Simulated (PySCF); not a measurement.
# 4-fluoro-2-methylaniline: runs on many settings

Which settings matter for 4-fluoro-2-methylaniline (`Cc1cc(F)ccc1N`), and how do bad ones show?

Programs: PySCF 2.14.0, with density-fitted response routines of our own. Each step states its level of theory. These are calculated values for one molecule, in the gas phase or a continuum, unless marked as measured. Atoms count from 0, in the outputs and in this text.

## (1) The molecule as given

17 atoms, charge 0, multiplicity 1; geometry from: GFN2-xTB.

Bonds of the start (Å): C0–C1 1.50, C1–C2 1.38, C2–C3 1.38, C3–F4 1.36, C3–C5 1.38, C5–C6 1.38, C6–C7 1.39, C7–N8 1.38, C7–C1 1.41, C0–H9 1.09, C0–H10 1.09, C0–H11 1.09, C2–H12 1.08, C5–H13 1.08, C6–H14 1.08, N8–H15 1.01, N8–H16 1.01.

## (2) Nuclear shieldings: PBE0/pcSseg-1

The job: settings as JSON, then the geometry in Å.

```
{"job": {"kind": "nmr", "xc": "PBE0", "basis": "pcSseg-1"}, "charge": 0, "multiplicity": 1}
C     -1.520691    -1.279427    -0.798632
C     -0.310024    -0.564562    -0.274902
C      0.931474    -1.176162    -0.298637
C      2.041096    -0.515720     0.195329
F      3.245947    -1.137010     0.160054
C      1.950784     0.757889     0.719924
C      0.715405     1.375349     0.739838
C     -0.421531     0.734266     0.249300
N     -1.655908     1.349881     0.350605
H     -1.255541    -2.278466    -1.132679
H     -2.280063    -1.363321    -0.021692
H     -1.955782    -0.743534    -1.644174
H      1.043514    -2.172101    -0.698716
H      2.830579     1.251640     1.099832
H      0.621924     2.372434     1.145338
H     -2.357224     1.056109    -0.308974
H     -1.630958     2.344765     0.508275
```

Method: GIAO PBE0/pcSseg-1 NMR shielding, non-relativistic, gas phase.

The run is started by

```sh
OMP_NUM_THREADS=1 python probes_run.py task.json out
```

The driver reads the jobs from task.json and runs them one after another.

What it wrote:

```text
coarse grid: 14712 points
cycle   1  E = -425.5089465092  dE =  1.581e+00  |g| = 5.536e-01  |ddm| = 4.075e+00
cycle   2  E = -425.4982670799  dE =  1.068e-02  |g| = 6.432e-01  |ddm| = 1.095e+00
cycle   3  E = -425.5722643605  dE = -7.400e-02  |g| = 8.945e-02  |ddm| = 5.513e-01
cycle   4  E = -425.5737808181  dE = -1.516e-03  |g| = 4.033e-02  |ddm| = 1.266e-01
cycle   5  E = -425.5741681482  dE = -3.873e-04  |g| = 1.254e-02  |ddm| = 4.743e-02
cycle   6  E = -425.5742047759  dE = -3.663e-05  |g| = 3.125e-03  |ddm| = 1.620e-02
cycle   7  E = -425.5742071356  dE = -2.360e-06  |g| = 8.184e-04  |ddm| = 4.703e-03
final grid: 144032 points
cycle   8  E = -425.6308507819  dE = -4.455e-05  |g| = 9.316e-03  |ddm| = 5.284e-02
cycle   9  E = -425.6308421294  dE =  8.653e-06  |g| = 1.173e-02  |ddm| = 2.068e-02
cycle  10  E = -425.6308708725  dE = -2.874e-05  |g| = 1.655e-03  |ddm| = 1.210e-02
cycle  11  E = -425.6308713950  dE = -5.225e-07  |g| = 2.870e-04  |ddm| = 1.921e-03
cycle  12  E = -425.6308714081  dE = -1.311e-08  |g| = 1.914e-04  |ddm| = 4.197e-04
cycle  13  E = -425.6308714169  dE = -8.767e-09  |g| = 2.283e-05  |ddm| = 2.040e-04
cycle  14  E = -425.6308714170  dE = -1.063e-10  |g| = 9.615e-06  |ddm| = 3.056e-05
converged SCF energy = -425.6308714170

GIAO shielding tensors (ppm)
atom      isotropic    diamagn.    paramagn.     s11        s22        s33       span
  0 C      166.721     246.132     -79.411    155.319    158.512    186.333     31.014
  1 C       61.967     261.875    -199.908    -16.975     33.551    169.326    186.301
  2 C       63.912     253.155    -189.244    -17.941     59.893    149.783    167.723
  3 C       22.194     254.751    -232.557    -55.124     38.218     83.488    138.612
  4 F      305.353     478.772    -173.418    236.363    325.348    354.349    117.986
  5 C       67.204     256.371    -189.167    -17.888     52.896    166.604    184.492
  6 C       69.493     255.877    -186.384    -14.196     62.986    159.690    173.886
  7 C       40.905     252.451    -211.546    -47.836     18.235    152.316    200.152
  8 N      195.705     318.299    -122.594    166.995    182.304    237.816     70.821
  9 H       29.447      29.639      -0.192     24.126     28.964     35.252     11.125
 10 H       29.481      29.410       0.071     25.109     27.896     35.438     10.329
 11 H       29.680      29.715      -0.035     25.303     27.970     35.767     10.464
 12 H       24.617      31.806      -7.189     20.820     24.294     28.737      7.917
 13 H       24.656      29.507      -4.851     21.254     25.612     27.102      5.848
 14 H       25.074      32.137      -7.063     21.014     25.496     28.712      7.699
 15 H       28.587      33.352      -4.765     20.687     29.085     35.989     15.302
 16 H       28.351      32.098      -3.747     21.134     27.059     36.861     15.728
```

Wall time 28 s (1 thread of Arm Neoverse V2, shared host); peak memory 0.85 GiB.

The references, computed at this level on geometries of the same kind, shield at (ppm): 1H TMS 31.72, 13C TMS 186.9, 19F CFCl3 170.9, 15N NH3 267.7. Their shielding less the atom's gives the shift. The references are single molecules in the gas phase, so shifts against H2O, NH3, PH3, H3PO4 or CFCl3 are not on the usual liquid scales and can be off by tens of ppm. Atoms listed in one row are averaged.

| atoms | environment | σ (ppm) | δ (ppm) | δ scaled to CDCl3 |
| --- | --- | --- | --- | --- |
| C3 | aromatic carbon bearing fluorine | 22.2 | 164.7 | 158.9 |
| C7 | aromatic carbon bearing nitrogen | 40.9 | 146.0 | 140.6 |
| C1 | substituted aromatic carbon | 62.0 | 125.0 | 120.0 |
| C2 | aromatic CH | 63.9 | 123.0 | 118.1 |
| C5 | aromatic CH | 67.2 | 119.7 | 114.9 |
| C6 | aromatic CH | 69.5 | 117.4 | 112.7 |
| C0 | methyl carbon on an aromatic ring | 166.7 | 20.2 | 17.8 |
| H12 | hydrogen on an aromatic CH | 24.62 | 7.10 | 6.80 |
| H13 | hydrogen on an aromatic CH | 24.66 | 7.06 | 6.76 |
| H14 | hydrogen on an aromatic CH | 25.07 | 6.64 | 6.37 |
| H15, H16 | hydrogen on an aniline-type nitrogen | 28.47 | 3.25 | – |
| H9, H10, H11 | hydrogen on a methyl carbon on an aromatic ring | 29.54 | 2.18 | 2.16 |
| F4 | aryl fluorine | 305.4 | -134.4 | – |
| N8 | aniline-type nitrogen | 195.7 | 72.0 | – |

The scaled column applies a straight-line fit of computed shieldings to shifts measured in CDCl3, and one for carbons that bear F (root-mean-square error 0.16 ppm for H, 1.9 ppm for C).

The run also stored atomic charges by several schemes (e):

| atoms | Mulliken | IAO | Hirshfeld | ESP fit |
| --- | --- | --- | --- | --- |
| C0 | -0.15 | -0.43 | -0.12 | -0.55 |
| C1 | -0.29 | -0.02 | -0.01 | 0.34 |
| C2 | -0.10 | -0.19 | -0.07 | -0.54 |
| C3 | 0.33 | 0.27 | 0.07 | 0.42 |
| F4 | -0.30 | -0.28 | -0.10 | -0.22 |
| C5 | -0.13 | -0.19 | -0.07 | -0.39 |
| C6 | -0.05 | -0.19 | -0.07 | -0.20 |
| C7 | 0.09 | 0.11 | 0.04 | 0.10 |
| N8 | -0.43 | -0.51 | -0.20 | -0.77 |

Mayer bond orders: C0–C1 1.07, C1–C2 1.44, C2–C3 1.43, C3–F4 0.86, C3–C5 1.44, C5–C6 1.44, C6–C7 1.37, C7–N8 1.17, C7–C1 1.30.

Ring of atoms C1, C2, C3, C5, C6, C7: NICS(0) -10.3, NICS(1) -10.7, NICS(1)zz -25.0 ppm (means of both faces).

Orbitals, density, ELF and potential are computed afterwards from the orbital file.

Frontier orbitals at PBE0/pcSseg-1, with the share of their density that lies nearest to each atom:

| orbital | energy (eV) | lies on |
| --- | --- | --- |
| HOMO | -5.82 | N8 22 %; C3, C7 about 16 % each; C1, C6 about 11 % each |
| LUMO | -0.17 | 4 C atoms about 18 % each |

ELF in a plane through or near 15 of the atoms.

Ten even steps from ' ' (0.00) to '@' (1.00):
```
                                                        
                                                        
                                                        
                      ==####==      ..                  
            ::--::    %%@@@@@@..  ++@@%%--              
        ..==##%%**    @@@@@@@@....@@@@@@@@..            
        --##**==##..::**%%%%**  ::@@@@@@**..            
        --##%%####::%%==@@==##--++**==++--..            
          ....::--++--**++%%++..@@**--==++::            
          ..::==%%@@==  ..++--::++**==++==..            
      ..%%@@@@##--..==....**%%%%==    ..                
      ==@@@@@@@@--**%%==%%::%%::==::--==..              
      ..%%@@@@**::**::**####==%%**++@@@@@@--            
          ::..  ..%%@@@@++....++--::##%%##::            
                ++@@@@@@##  ::@@@@%%--..                
                ==@@@@@@--  --@@@@@@--                  
                  --**==    ..%%@@##..                  
                                                        
                                                        
                                                        
```
The map spans 11.6 Å across and 10.7 Å up, centred on the molecule. Atoms in the plane (x, y in Å): C0 (1.9, 1.0), C1 (0.5, 0.5), C2 (-0.6, 1.4), C3 (-1.9, 1.0), F4 (-2.9, 1.8), C5 (-2.2, -0.4), C6 (-1.1, -1.3), C7 (0.2, -0.9), N8 (1.2, -1.8), H9 (1.9, 2.1), H12 (-0.4, 2.5), H13 (-3.2, -0.7), H14 (-1.3, -2.4), H15 (2.1, -1.5), H16 (1.0, -2.7).

On the surface of density 0.002 e/bohr³ the electrostatic potential runs from -1.04 V near N8 to 1.86 V near H16.

## (3) Excited states and response: PBE0/def2-SVPD

Same as in step 2 but for these lines:

```diff
@@ -1,2 +1,2 @@
-{"job": {"kind": "nmr", "xc": "PBE0", "basis": "pcSseg-1"}, "charge": 0, "multiplicity": 1}
+{"job": {"kind": "uv", "xc": "PBE0", "basis": "def2-SVPD", "nstates": 6, "ntriplets": 2}, "charge": 0, "multiplicity": 1}
 C     -1.520691    -1.279427    -0.798632
```

Level: TDDFT PBE0/def2-SVPD, vertical, gas phase, core orbitals frozen in the response.

What it wrote:

```text
coarse grid: 14712 points
cycle   1  E = -425.2792691632  dE =  1.494e+00  |g| = 5.198e-01  |ddm| = 1.056e+01
cycle   2  E = -425.2680735376  dE =  1.120e-02  |g| = 6.020e-01  |ddm| = 2.888e+00
cycle   3  E = -425.3387185202  dE = -7.064e-02  |g| = 8.464e-02  |ddm| = 1.294e+00
cycle   4  E = -425.3400439419  dE = -1.325e-03  |g| = 4.073e-02  |ddm| = 3.287e-01
cycle   5  E = -425.3404595643  dE = -4.156e-04  |g| = 1.156e-02  |ddm| = 1.257e-01
cycle   6  E = -425.3404902604  dE = -3.070e-05  |g| = 3.363e-03  |ddm| = 4.547e-02
cycle   7  E = -425.3404930915  dE = -2.831e-06  |g| = 7.701e-04  |ddm| = 1.086e-02
final grid: 144032 points
cycle   8  E = -425.3967593051  dE = -4.592e-05  |g| = 9.110e-03  |ddm| = 2.795e-01
cycle   9  E = -425.3967489784  dE =  1.033e-05  |g| = 1.174e-02  |ddm| = 6.285e-02
cycle  10  E = -425.3967790287  dE = -3.005e-05  |g| = 1.609e-03  |ddm| = 3.080e-02
cycle  11  E = -425.3967795747  dE = -5.460e-07  |g| = 2.872e-04  |ddm| = 3.744e-03
cycle  12  E = -425.3967795885  dE = -1.381e-08  |g| = 1.863e-04  |ddm| = 1.147e-03
cycle  13  E = -425.3967795971  dE = -8.545e-09  |g| = 2.634e-05  |ddm| = 5.507e-04
cycle  14  E = -425.3967795972  dE = -1.571e-10  |g| = 9.564e-06  |ddm| = 1.251e-04
converged SCF energy = -425.3967795972

Static polarisability (au): isotropic 90.126, principal 55.545 100.680 114.153

Singlet excitations
state   eV       nm        f      main configurations
  1   4.6841    264.7   0.06229   H->L 0.91
  2   5.3345    232.4   0.00887   H->L+2 0.88, H->L+1 0.09
  3   5.6477    219.5   0.10612   H->L+1 0.76, H-1->L 0.14, H->L+2 0.09
  4   5.9900    207.0   0.00203   H->L+3 0.95
  5   6.2625    198.0   0.00056   H->L+4 0.97
  6   6.6025    187.8   0.00255   H->L+5 0.95

Triplet excitations (Tamm-Dancoff, eV): 3.7130 3.8631
```

It took 43 s on 1 thread of Arm Neoverse V2, shared host; peak memory 0.98 GiB.

Frontier orbitals and where they lie:

| orbital | eV | atoms |
| --- | --- | --- |
| HOMO−3 | -9.68 | F4 13 %, C3 12 %, C2 10 % |
| HOMO−2 | -8.89 | N8 30 %, C3 12 %, C5 11 % |
| HOMO−1 | -7.30 | C2 21 %, C6 19 %, C5 19 % |
| HOMO | -5.88 | N8 24 %, C3 15 %, C7 15 % |
| LUMO | -0.25 | C6 20 %, C2 18 %, C5 17 % |
| LUMO+1 | 0.38 | C7 19 %, C3 18 %, C5 11 % |
| LUMO+2 | 0.58 | C0 19 %, H15 13 %, N8 11 % |

With each of the 6 states as a Gaussian band of 0.4 eV half-width at 1/e, the curve within the window shown has maxima at 264 nm (ε 2,600), 220 nm (ε 4,500) L/(mol cm). Beyond the last state computed it falls off for lack of states. The curve at chosen wavelengths:

(nm, ε (L/mol/cm)): (180, 61), (185, 108), (190, 157), (195, 293), (200, 717), (205, 1618), (210, 2892), (214, 3855), (219, 4511), (224, 4342), (229, 3571), (234, 2665), (239, 2010), (244, 1763), (249, 1872), (254, 2163), (259, 2442), (264, 2562), (269, 2469), (273, 2256), (278, 1877), (283, 1454), (288, 1056), (293, 723), (298, 471), (303, 293)

Leading natural transition orbitals of singlet state 3: the hole lies on N8 24 %; C3, C7 about 15 % each; C1, C6 about 11 % each; the particle on C3, C7 about 22 % each; C1, C5 about 8 % each; C2 6 %.

Leading natural transition orbitals of singlet state 1: the hole lies on N8 24 %; C3 18 %; C1, C7 about 12 % each; the particle on 4 C atoms about 17 % each; H12, H14 about 6 % each.

Ground-state properties from the same run:

| property | computed |
| --- | --- |
| dipole moment (D) | 3.30 |
| polarisability (Å³) | 13.36 |
| HOMO–LUMO gap (eV) | 5.63 |
| −ε(HOMO) (eV) | 5.88 |

[end of part 1 of 2]
